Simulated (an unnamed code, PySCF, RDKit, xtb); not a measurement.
# B2CClF: a search for the lowest isomer, part 2 of 2

Given the formula B2CClF and nothing else, which arrangement of the atoms is the most stable in the gas at 298.15 K, and what are its properties?

xtb, the unnamed code and PySCF; isolated molecules. Earlier steps stand in the parts before.

**13. Frequencies after a tight-binding relaxation (GFN2-xTB)**

Input file start.xyz:

```xyz
5
c938
C      0.000000     0.000000    -0.079558
B      0.000000     0.000000     1.279553
B      0.000000     0.000000    -1.442384
Cl     0.000000     0.000000     2.967276
F      0.000000     0.000000    -2.724887
```

Launch:

```
$ xtb start.xyz --gfn 2 --ohess tight
```

The program printed, shortened:

```text
* xtb version 6.7.1
[...]
          :  # basis functions                  26          :
[...]
          :  # electrons                        24          :
[...]
          :  Hamiltonian                  GFN2-xTB          :
[...]
          :  net charge                          0          :
          :  unpaired electrons                  0          :
[...]
   *** convergence criteria satisfied after 15 iterations ***
[...]
   *** GEOMETRY OPTIMIZATION CONVERGED AFTER 5 ITERATIONS ***
[...]
   *** convergence criteria satisfied after 3 iterations ***
[...]
         ::                     SUMMARY                     ::
         :::::::::::::::::::::::::::::::::::::::::::::::::::::
         :: total energy             -13.893180457337 Eh    ::
         :: gradient norm              0.000176395870 Eh/a0 ::
         :: HOMO-LUMO gap              3.876981638811 eV    ::
         ::.................................................::
         :: SCC energy               -14.031011711317 Eh    ::
         :: -> isotropic ES            0.059304244454 Eh    ::
         :: -> anisotropic ES          0.004240807511 Eh    ::
         :: -> anisotropic XC         -0.005853562203 Eh    ::
         :: -> dispersion             -0.002724468875 Eh    ::
         :: repulsion energy           0.137831253980 Eh    ::
         :: add. restraining           0.000000000000 Eh    ::
         :: total charge              -0.000000000000 e     ::
         :::::::::::::::::::::::::::::::::::::::::::::::::::::
[...]
        12        2.0000           -0.3793238             -10.3219 (HOMO)
        13                         -0.2368474              -6.4449 (LUMO)
[...]
     #   Z          covCN         q      C6AA      α(0)
     1   6 C        1.816    -0.310    40.821    10.323
     2   5 B        1.732     0.303    35.349    12.528
     3   5 B        1.630     0.365    34.436    12.367
     4  17 Cl       0.825    -0.146   103.631    15.573
     5   9 F        0.722    -0.212    11.366     3.981
[...]
          | TOTAL ENERGY              -13.893180457372 Eh   |
          | TOTAL ENTHALPY            -13.871277496906 Eh   |
          | TOTAL FREE ENERGY         -13.904985835073 Eh   |
          | GRADIENT NORM               0.000174571625 Eh/α |
[...]
```

**14. Electronic excitations (TD-PBE0/def2-SVPD)**

An in-house driver calls PySCF's response routines at TD-PBE0/def2-SVPD; it has no typed input.

The program printed:

```text
coarse grid: 5968 points
cycle   1  E = -647.0723241389  dE =  7.001e-01  |g| = 5.941e-01  |ddm| = 5.172e+00
cycle   2  E = -646.9843550117  dE =  8.797e-02  |g| = 7.981e-01  |ddm| = 1.587e+00
cycle   3  E = -647.1577854330  dE = -1.734e-01  |g| = 7.416e-02  |ddm| = 1.081e+00
cycle   4  E = -647.1589333799  dE = -1.148e-03  |g| = 4.465e-02  |ddm| = 1.635e-01
cycle   5  E = -647.1594461934  dE = -5.128e-04  |g| = 1.572e-02  |ddm| = 6.957e-02
cycle   6  E = -647.1595223231  dE = -7.613e-05  |g| = 3.012e-03  |ddm| = 2.314e-02
cycle   7  E = -647.1595243394  dE = -2.016e-06  |g| = 1.021e-03  |ddm| = 4.565e-03
final grid: 56976 points
cycle   8  E = -647.2322672810  dE = -3.138e-05  |g| = 1.997e-03  |ddm| = 4.546e-02
cycle   9  E = -647.2322663915  dE =  8.895e-07  |g| = 2.556e-03  |ddm| = 9.036e-03
cycle  10  E = -647.2322682627  dE = -1.871e-06  |g| = 7.991e-04  |ddm| = 4.258e-03
cycle  11  E = -647.2322684657  dE = -2.030e-07  |g| = 2.026e-04  |ddm| = 1.768e-03
cycle  12  E = -647.2322684768  dE = -1.105e-08  |g| = 9.095e-05  |ddm| = 3.853e-04
cycle  13  E = -647.2322684790  dE = -2.250e-09  |g| = 1.656e-05  |ddm| = 1.171e-04
cycle  14  E = -647.2322684791  dE = -5.139e-11  |g| = 6.955e-06  |ddm| = 2.935e-05
converged SCF energy = -647.2322684791

Static polarisability (au): isotropic 59.038, principal 38.450 38.450 100.214

Singlet excitations
state   eV       nm        f      main configurations
  1   4.2039    294.9   0.00000   H->L+1 0.34, H-1->L 0.34, H-1->L+1 0.16
  2   4.3303    286.3   0.00000   H-1->L+1 0.28, H->L 0.28, H-1->L 0.22
  3   4.3303    286.3   0.00000   H-1->L 0.28, H->L+1 0.28, H->L 0.22
  4   5.9934    206.9   0.04695   H->L+2 0.94
  5   5.9934    206.9   0.04695   H-1->L+2 0.94
  6   6.7411    183.9   0.00191   H->L+3 0.85, H-1->L+3 0.12
  7   6.7411    183.9   0.00191   H-1->L+3 0.85, H->L+3 0.12
  8   7.2093    172.0   1.58537   H->L 0.32, H-1->L+1 0.32, H-1->L 0.15

Triplet excitations (Tamm-Dancoff, eV): 3.4308 3.7322 3.7322
```

The roots found:

```csv
excited state,energy (eV),strength
1,4.204,0.0000
2,4.330,0.0000
3,4.330,0.0000
4,5.993,0.0469
5,5.993,0.0469
6,6.741,0.0019
7,6.741,0.0019
8,7.209,1.5854
```

**15. NMR shieldings (GIAO PBE0/pcSseg-1)**

An in-house driver calls PySCF's response routines at GIAO PBE0/pcSseg-1; it has no typed input.

The program printed:

```text
coarse grid: 5968 points
cycle   1  E = -647.3451308515  dE =  7.309e-01  |g| = 6.193e-01  |ddm| = 2.264e+00
cycle   2  E = -647.2575824128  dE =  8.755e-02  |g| = 8.228e-01  |ddm| = 9.105e-01
cycle   3  E = -647.4331277765  dE = -1.755e-01  |g| = 8.218e-02  |ddm| = 6.115e-01
cycle   4  E = -647.4345769562  dE = -1.449e-03  |g| = 4.725e-02  |ddm| = 9.891e-02
cycle   5  E = -647.4351533647  dE = -5.764e-04  |g| = 1.639e-02  |ddm| = 3.884e-02
cycle   6  E = -647.4352310093  dE = -7.764e-05  |g| = 2.762e-03  |ddm| = 1.303e-02
cycle   7  E = -647.4352324797  dE = -1.470e-06  |g| = 1.364e-03  |ddm| = 2.724e-03
final grid: 56976 points
cycle   8  E = -647.4678913568  dE = -3.625e-05  |g| = 2.950e-03  |ddm| = 1.514e-02
cycle   9  E = -647.4678903815  dE =  9.753e-07  |g| = 2.839e-03  |ddm| = 4.141e-03
cycle  10  E = -647.4678920118  dE = -1.630e-06  |g| = 1.487e-03  |ddm| = 3.103e-03
cycle  11  E = -647.4678927340  dE = -7.222e-07  |g| = 2.174e-04  |ddm| = 1.193e-03
cycle  12  E = -647.4678927450  dE = -1.108e-08  |g| = 6.533e-05  |ddm| = 1.723e-04
cycle  13  E = -647.4678927460  dE = -9.657e-10  |g| = 1.610e-05  |ddm| = 5.157e-05
converged SCF energy = -647.4678927460

GIAO shielding tensors (ppm)
atom      isotropic    diamagn.    paramagn.     s11        s22        s33       span
  0 C      166.167     260.250     -94.083    105.172    105.172    288.157    182.985
  1 B       80.409     204.966    -124.558      7.790      7.790    225.645    217.855
  2 B       93.885     204.338    -110.453     29.348     29.348    222.960    193.612
  3 Cl     910.476    1147.941    -237.464    789.636    789.636   1152.157    362.521
  4 F      338.121     467.152    -129.030    263.894    263.894    486.576    222.681
```

Isotropic shieldings, averaged over atoms that the bond graph makes equivalent (absolute, not shifts):

```csv
atoms,shielding (ppm)
C1,166.2
B2,80.4
B3,93.9
Cl4,910.5
F5,338.1
```

**16. The cation at the same geometry (PBE0/def2-TZVPD)**

Input file input.yaml:

```yaml
basis:
  gaussian: {orbitals: def2-TZVPD}
crystal:
  periodic: [false, false, false]
  atoms:
    - {symbol: C, position_ang: [0.000000, 0.000000, -0.079558]}
    - {symbol: B, position_ang: [0.000000, 0.000000, 1.279553]}
    - {symbol: B, position_ang: [0.000000, 0.000000, -1.442384]}
    - {symbol: Cl, position_ang: [0.000000, 0.000000, 2.967276]}
    - {symbol: F, position_ang: [0.000000, 0.000000, -2.724887]}
hamiltonian: {xc: pbe0}
total_charge: 1
magnetization: {spin_polarized: true, initial_magnetization: 1}
```

Launch:

```
$ dft run input.yaml --threads 1 --pin off --max-ram 2610MiB --events-out events.jsonl --progress --plain --runs-dir runs
```

The program printed:

```text
Warning: RAYON_NUM_THREADS=1 ignored (pool sized by the plan → 1); use --threads N
[... 2 set-up lines as earlier in the session ...]
  parameter a = 0.25
  parameter kappa = 0.804
  parameter beta = 0.06672455060314922
  exchange = (1 - a)*pbe_x(kappa = kappa, mu = beta*pi^2/3) + a*exact_x
  correlation = pbe_c(beta = beta)
1009 factors; their error is unknown
mean field evaluation 1: about -17593.1932 eV, gradient 6.3e1 eV
mean field evaluation 2: about -17537.6873 eV, gradient 1.1e2 eV
mean field evaluation 4: about -17609.6475 eV, gradient 2.0e1 eV
mean field evaluation 8: about -17612.4486 eV, gradient 8.3e-1 eV
mean field evaluation 16: about -17612.4960 eV, gradient 3.0e-3 eV
mean field -17612.49597074 eV, -647.2472887462 hartree, gradient 6.2e-5 eV, S^2 0.753314; 0 other end points of the search recorded, 0 dependent functions left out
reference -17612.49601539 eV, -647.2472903871 hartree; 21, 20 occupied and 176, 177 virtual orbitals, 1009 factors
Total energy: -17612.49601539 eV, -647.2472903871 hartree
```

Run time: 7.2 s. Hardware: 1 thread of Intel Xeon 6975P-C (Granite Rapids), shared host.

Difference from the parent: 9.40 eV.

**17. The anion at the same geometry (PBE0/def2-TZVPD)**

Input file input.yaml:

```yaml
crystal:
  periodic: [false, false, false]
  atoms:
    - {symbol: C, position_ang: [0.000000, 0.000000, -0.079558]}
    - {symbol: B, position_ang: [0.000000, 0.000000, 1.279553]}
    - {symbol: B, position_ang: [0.000000, 0.000000, -1.442384]}
    - {symbol: Cl, position_ang: [0.000000, 0.000000, 2.967276]}
    - {symbol: F, position_ang: [0.000000, 0.000000, -2.724887]}
basis:
  gaussian:
    orbitals: def2-TZVPD
total_charge: -1
magnetization:
  spin_polarized: true
  initial_magnetization: 1
hamiltonian:
  xc: pbe0
scf:
  lower_state_search: "off"
```

Launch:

```
$ dft run input.yaml --threads 1 --pin off --max-ram 2610MiB --events-out events.jsonl --progress --plain --runs-dir runs
```

The program printed, shortened:

```text
Warning: RAYON_NUM_THREADS=1 ignored (pool sized by the plan → 1); use --threads N
[... 2 set-up lines as earlier in the session ...]
[...]
1009 factors; their error is unknown
[...]
a density is far from that of the atoms, so the factors are made again for it
1292 factors; integrals over basis functions are off by at most 1.3e-3 eV
mean field -17621.42136209 eV, -647.5752908283 hartree, gradient 8.4e-6 eV, S^2 0.752353; 0 other end points of the search recorded, 0 dependent functions left out
reference -17621.42139160 eV, -647.5752919129 hartree; 22, 21 occupied and 175, 176 virtual orbitals, 1292 factors
Total energy: -17621.42139160 eV, -647.5752919129 hartree
Checks for a lower state left out: stability, starts, cluster_reference, orbital_swaps, neighbouring_geometries, increment
```

Run time: 14 s. Hardware: 1 thread of Intel Xeon 6975P-C (Granite Rapids), shared host.

Parent less the species with the added electron: -0.48 eV. The extra electron isn't bound at this geometry, so the number measures the basis, not the molecule.

**18. The triplet at the same geometry (PBE0/def2-TZVPD)**

Input file input.yaml:

```yaml
crystal:
  periodic: [false, false, false]
  atoms:
    - symbol: C
      position_ang: [0.000000, 0.000000, -0.079558]
    - symbol: B
      position_ang: [0.000000, 0.000000, 1.279553]
    - symbol: B
      position_ang: [0.000000, 0.000000, -1.442384]
    - symbol: Cl
      position_ang: [0.000000, 0.000000, 2.967276]
    - symbol: F
      position_ang: [0.000000, 0.000000, -2.724887]
basis:
  gaussian:
    orbitals: def2-TZVPD
magnetization:
  spin_polarized: true
  initial_magnetization: 2
hamiltonian:
  xc: {name: PBE0}
```

Launch:

```
$ dft run input.yaml --threads 1 --pin off --max-ram 2610MiB --events-out events.jsonl --progress --plain --runs-dir runs
```

The program printed, shortened:

```text
Warning: RAYON_NUM_THREADS=1 ignored (pool sized by the plan → 1); use --threads N
[... 7 set-up lines as earlier in the session ...]
1009 factors; their error is unknown
mean field evaluation 1: about -17602.8164 eV, gradient 5.1e1 eV
mean field evaluation 2: about -17536.2662 eV, gradient 1.0e2 eV
mean field evaluation 4: about -17616.3931 eV, gradient 1.5e1 eV
mean field evaluation 8: about -17617.9945 eV, gradient 3.1e-1 eV
mean field evaluation 16: about -17618.0369 eV, gradient 1.1e-2 eV
mean field evaluation 32: about -17615.8269 eV, gradient 1.2e1 eV
mean field -17618.36334383 eV, -647.4629107300 hartree, gradient 1.4e-5 eV, S^2 2.005762; 4 other end points of the search recorded, 0 dependent functions left out
reference -17618.36339114 eV, -647.4629124687 hartree; 22, 20 occupied and 175, 177 virtual orbitals, 1009 factors
Total energy: -17618.36339114 eV, -647.4629124687 hartree
```

Run time: 20 s. Hardware: 1 thread of Intel Xeon 6975P-C (Granite Rapids), shared host.

It lies 3.53 eV above the singlet.

**19. Stability of the closed-shell solution (PBE0/def2-SVP)**

Input file input.py:

```python
from pyscf import gto, dft

mol = gto.M(
    atom='''
C        0.000000       0.000000      -0.079558
B        0.000000       0.000000       1.279553
B        0.000000       0.000000      -1.442384
Cl       0.000000       0.000000       2.967276
F        0.000000       0.000000      -2.724887
''',
    spin=0,
    verbose=3,
    max_memory=1860,
    basis='def2-svp',
)

mf = dft.RKS(mol, xc='pbe0')
mf = mf.density_fit(auxbasis='def2-universal-jkfit')
mf.grids.level = 3
mf.max_cycle = 100
mf.kernel()
if not mf.converged:
    mf = mf.newton().run(mf.mo_coeff, mf.mo_occ)

energy = mf.e_tot
print('E = %.10f Eh' % energy)
mo_i, mo_e, stable_i, stable_e = mf.stability(internal=True, external=True, return_status=True)
print('stable: internal', stable_i, 'external', stable_e)
```

Launch:

```
$ OMP_NUM_THREADS=1 python input.py
```

The program printed:

```text
converged SCF energy = -647.219133244997
E = -647.2191332450 Eh
<class 'pyscf.df.df_jk.DFRKS'> wavefunction is stable in the internal stability analysis
<class 'pyscf.df.df_jk.DFRKS'> wavefunction is stable in the real -> complex stability analysis
<class 'pyscf.df.df_jk.DFRKS'> wavefunction is stable in the RHF/RKS -> UHF/UKS stability analysis
stable: internal True external True
```

**20. What came out**

This closing draws on all 2 parts.

| quantity | value |
| --- | --- |
| lowest structure found | FB=C=BCl, singlet, C∞v |
| next finalist | FB1B=C1Cl, singlet, 49.4 kcal/mol higher in G |
| share at equilibrium, among the finalists | 100.0 % |
| funnel | 29 starts, 16 minima at GFN2-xTB, 6 screening runs, 3 relaxed, 2 ranked |
| harmonic wavenumbers, lowest and highest (PBE0-D3(BJ)/def2-SVP) | 89 and 2091 cm⁻¹ |
| rotational constants, same geometry | 0.03631 cm⁻¹ |
| dipole moment (PBE0/def2-TZVPD) | 0.21 D |
| HOMO energy (PBE0/def2-TZVPD) | -7.31 eV |
| LUMO energy (PBE0/def2-TZVPD) | -1.21 eV |
| HOMO–LUMO gap (PBE0/def2-TZVPD) | 6.10 eV |
| lowest excitation (TD-PBE0/def2-SVPD) | 4.20 eV (f = 0.000) |
| lowest triplet excitation, same level, Tamm-Dancoff | 3.43 eV |
| vertical ionisation energy | 9.40 eV |
| vertical electron affinity | -0.48 eV (unbound: the value depends on the basis) |
| vertical triplet less singlet | +3.53 eV |

In words: The search ends on `FB=C=BCl`. Among the finalists first place is clear (49.4 kcal/mol); structures outside the list aren't covered. GFN2-xTB, HF/STO-3G, r2SCAN-D4/def2-SVP, PBE0-D3(BJ)/def2-SVP, HF/def2-TZVP and MP2/def2-TZVP already put its bonding pattern lowest among the structures in one piece. The search is not exhaustive (a finite list of starts, one conformer a finalist), so a lower isomer can't be ruled out. The lowest isomer need not be the one that is made and kept in a bottle, which depends on barriers.
